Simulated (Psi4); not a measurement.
# SVWN5/6-311+G(d,p) run of Be2H4O2 ((HBe-mu-OH)2)

What is the vertical ionisation energy of Be2H4O2 ((HBe-mu-OH)2) at SVWN5/6-311+G**? 

Program for the calculation: Psi4 1.11.

1 further run of the same task is left out (set aside as unsound or not needed).

## Step 1: The structure to begin with

Be2H4O2 has 8 atoms, charge 0, and is taken as a singlet. The shape comes from GFN2-xTB, which is rough for such elements, and wasn't checked as a minimum.

Bond lengths: Be1–O3 1.579 Å, O3–Be4 1.582 Å, Be1–O6 1.581 Å, Be4–O6 1.578 Å, Be1–H2 1.286 Å, Be4–H5 1.286 Å, O3–H7 0.950 Å, O6–H8 0.950 Å. Some angles: Be1–O3–Be4 88.3°, O3–Be1–O6 91.7°, O3–Be4–O6 91.6°, Be1–O6–Be4 88.4°, Be1–O3–H7 135.9°, Be4–O3–H7 135.7°, H2–Be1–O3 134.3°, H2–Be1–O6 134.1°, O3–Be4–H5 134.1°, H5–Be4–O6 134.3°.

## Step 2: Energy and gradient at SVWN5/6-311+G(d,p)

The input, be2h4o2.inp:

```
memory 1.6 GB

molecule mol {
  Be
  H 1 1.286206
  O 1 1.578697 2 134.25652
  Be 3 1.5817 1 88.32812 2 -178.84049
  H 4 1.28605 3 134.06369 1 178.87538
  O 4 1.578343 5 134.30017 3 179.41275
  H 3 0.949846 1 135.93201 2 0.04373
  H 6 0.94991 4 135.9624 5 0.98272
  symmetry c1
}

set {
  basis 6-311+G**
  puream true
  e_convergence 1e-09
  d_convergence 1e-08
  scf_type pk
  dft_radial_points 99
  dft_spherical_points 590
}

result, w = gradient('scf', dft_functional={"name": "SVWN5", "x_functionals": {"LDA_X": {}}, "c_functionals": {"LDA_C_VWN": {}}}, return_wfn=True)
oeprop(w, 'QUADRUPOLE', 'LOWDIN_CHARGES', 'WIBERG_LOWDIN_INDICES', title='SCF')
```

The run is started by

```console
$ psi4 be2h4o2.inp be2h4o2.out -n 1
```

be2h4o2.out:

```text
[...]
  Running in c1 symmetry.
[...]
  Nuclear repulsion =   88.623438817521375
[...]
  Multiplicity = 1
[...]
  Nalpha       = 14
  Nbeta        = 14
[...]
    Number of basis functions: 112
[...]
   @RKS iter   1:  -180.45147596399826   -2.58670e-01   1.13085e-02 ADIIS/DIIS
[...]
   @RKS iter  11:  -181.05172766159791   -8.66862e-12   3.50642e-09 DIIS
[...]
    Orbital Energies [Eh]
    ---------------------
    Doubly Occupied:
       1A    -18.635739     2A    -18.635604     3A     -3.759666
       4A     -3.759541     5A     -0.955261     6A     -0.927637
       7A     -0.574385     8A     -0.467707     9A     -0.391904
      10A     -0.381181    11A     -0.361964    12A     -0.312852
      13A     -0.262667    14A     -0.244651
[...]
  @RKS Final Energy:  -181.05172766159791
   => Energetics <=
    Nuclear Repulsion Energy =             88.6234388175213752
    One-Electron Energy =                -424.3213284036891082
    Two-Electron Energy =                 177.6000302561065496
    DFT Exchange-Correlation Energy =     -22.9538683315367393
    Empirical Dispersion Energy =           0.0000000000000000
    VV10 Nonlocal Energy =                  0.0000000000000000
    Total Energy =                       -181.0517276615979085
[...]
  -Total Gradient:
     Atom            X                  Y                   Z
    ------   -----------------  -----------------  -----------------
       1       -0.000061262663     0.000161329404     0.018007294554
       2       -0.000103302420    -0.000004335518    -0.020835909368
       3        0.000079716120     0.028751829448     0.000352547076
       4       -0.000604115399    -0.000443217294    -0.018147130505
       5        0.000504109364     0.000019531387     0.020879142499
       6       -0.000163793893    -0.028421672685    -0.000267910605
       7        0.000150083027    -0.014618737215     0.000003775332
       8        0.000187863577     0.014555565019     0.000008332307
[...]
 Multipole Moments:
 ------------------------------------------------------------------------------------
     Multipole            Electronic (a.u.)      Nuclear  (a.u.)        Total (a.u.)
 ------------------------------------------------------------------------------------
 L = 1.  Multiply by 2.5417464519 to convert [e a0] to [Debye]
 Dipole X            :          0.0458077           -0.0245990            0.0212087
 Dipole Y            :         -0.0019684            0.0006263           -0.0013421
 Dipole Z            :         -0.0018390            0.0015055           -0.0003336
 Magnitude           :                                                    0.0212537
 L = 2.  Multiply by 1.3450342976 to convert [e a0^2] to [Debye ang]
 Quadrupole XX       :        -17.8540532            0.0243948          -17.8296583
 Quadrupole XY       :         -0.4958008            0.4973921            0.0015913
[...]
```

It took 16 s on 1 thread of AMD EPYC 9R45 (Zen 5), shared host; peak memory 0.64 GiB.

## Step 3: The doublet cation: the energy at USVWN5/6-311+G(d,p)

The input, be2h4o2.dat:

```
memory 1600 MB

molecule m {
  1 2
  Be    -0.787650     0.486090     0.595720
  H     -1.714990     1.037580     1.295880
  O     -0.578040     0.228490    -0.947650
  Be     0.787800    -0.487220    -0.595490
  H      1.697460    -1.070810    -1.292530
  O      0.586650    -0.212280     0.945650
  H     -1.066750     0.408030    -1.742090
  H      1.075530    -0.389870     1.740500
  symmetry c1
  no_reorient
  no_com
}

set {
  basis                6-311+G**
  reference            uks
  puream               true
  e_convergence        1e-09
  d_convergence        1e-08
  scf_type             pk
  dft_radial_points    99
  dft_spherical_points 590
  maxiter              200
}

e, wfn = energy("scf", dft_functional={"name": "SVWN5", "x_functionals": {"LDA_X": {}}, "c_functionals": {"LDA_C_VWN": {}}}, return_wfn=True)
oeprop(wfn, "MAYER_INDICES", "DIPOLE", "MULLIKEN_CHARGES", title="SCF")
```

The run is started by

```console
$ psi4 -n 1 be2h4o2.dat be2h4o2.out
```

be2h4o2.out:

```text
[...]
  Running in c1 symmetry.
[...]
  Nuclear repulsion =   88.623437303534701
[...]
  Multiplicity = 2
[...]
  Nalpha       = 14
  Nbeta        = 13
[...]
    Number of basis functions: 112
[...]
   @UKS iter   1:  -180.16196384607164    3.08418e-02   1.09798e-02 DIIS/ADIIS
[...]
   @UKS iter  15:  -180.68945593147316   -4.12115e-12   2.76577e-09 DIIS
[...]
   @S^2 Observed:                7.529315232E-01
[...]
    Orbital Energies [Eh]
    ---------------------
    Alpha Occupied:
       1A    -18.854533     2A    -18.854444     3A     -4.017470
       4A     -4.017389     5A     -1.169923     6A     -1.140606
       7A     -0.785890     8A     -0.678917     9A     -0.619052
      10A     -0.603336    11A     -0.573152    12A     -0.547974
      13A     -0.526767    14A     -0.522708
    Alpha Virtual:
      15A     -0.219540    16A     -0.209045    17A     -0.197731
      18A     -0.193317    19A     -0.122274    20A     -0.119355
      21A     -0.101798    22A     -0.101395    23A     -0.092402
      24A     -0.084550    25A     -0.077304    26A     -0.051547
[...]
  @UKS Final Energy:  -180.68945593147316
   => Energetics <=
    Nuclear Repulsion Energy =             88.6234373035347005
    One-Electron Energy =                -417.9319041907599512
    Two-Electron Energy =                 171.2742800563192418
    DFT Exchange-Correlation Energy =     -22.6552691005671925
    Empirical Dispersion Energy =           0.0000000000000000
    VV10 Nonlocal Energy =                  0.0000000000000000
    Total Energy =                       -180.6894559314731623
[...]
 Multipole Moments:
 ------------------------------------------------------------------------------------
     Multipole            Electronic (a.u.)      Nuclear  (a.u.)        Total (a.u.)
 ------------------------------------------------------------------------------------
 L = 1.  Multiply by 2.5417464519 to convert [e a0] to [Debye]
 Dipole X            :         -0.1140927            0.1147631            0.0006704
 Dipole Y            :         -0.2070628            0.2080399            0.0009771
 Dipole Z            :          0.0264540           -0.0251712            0.0012828
 Magnitude           :                                                    0.0017464
[...]
  Mulliken Charges: (a.u.)
   Center  Symbol    Alpha    Beta     Spin     Total
       1    BE     1.90199  1.76249  0.13950  0.33552
       2     H     0.62688  0.30805  0.31883  0.06506
       3     O     4.18898  4.14617  0.04281 -0.33515
       4    BE     1.90177  1.76235  0.13942  0.33588
       5     H     0.62682  0.30823  0.31859  0.06495
       6     O     4.18858  4.14604  0.04255 -0.33462
       7     H     0.28250  0.28334 -0.00085  0.43416
       8     H     0.28247  0.28332 -0.00085  0.43421
   Total alpha = 14.00000, Total beta = 13.00000, Total charge =  1.00000
[...]
```

Wall time 23 s (1 thread of AMD EPYC 9R45 (Zen 5), shared host); peak memory 0.64 GiB.

## Step 4: Summary of results

At SVWN5/6-311+G**:

| quantity | value |
| --- | --- |
| singlet Be2H4O2: total energy | -181.05173 Eh |
| singlet Be2H4O2: dipole moment | 0.05 D |
| singlet Be2H4O2: HOMO energy | -6.66 eV |
| singlet Be2H4O2: LUMO energy | -0.86 eV |
| singlet Be2H4O2: HOMO–LUMO gap | 5.79 eV |
| singlet Be2H4O2: largest force on an atom | 1.479 eV/Å |
| doublet cation: total energy | -180.68946 Eh |
| doublet cation: HOMO energy (highest over α and β) | -13.61 eV |
| doublet cation: LUMO energy (lowest over α and β) | -13.10 eV |
| doublet cation: ⟨S²⟩ | 0.753 |
| vertical ionisation energy (to the doublet cation) | 9.858 eV |

What this shows: The vertical ionisation energy comes to 9.86 eV (951 kJ/mol). The largest force (singlet Be2H4O2) is 1.48 eV/Å: the shape isn't a stationary point for this species at this level. The negative HOMO energy of the first species, 6.66 eV, lies 3.20 eV below that difference. Mulliken charges (doublet cation) run from -0.34 on O3 to +0.43 on H8; in a basis this large or diffuse they mean little.
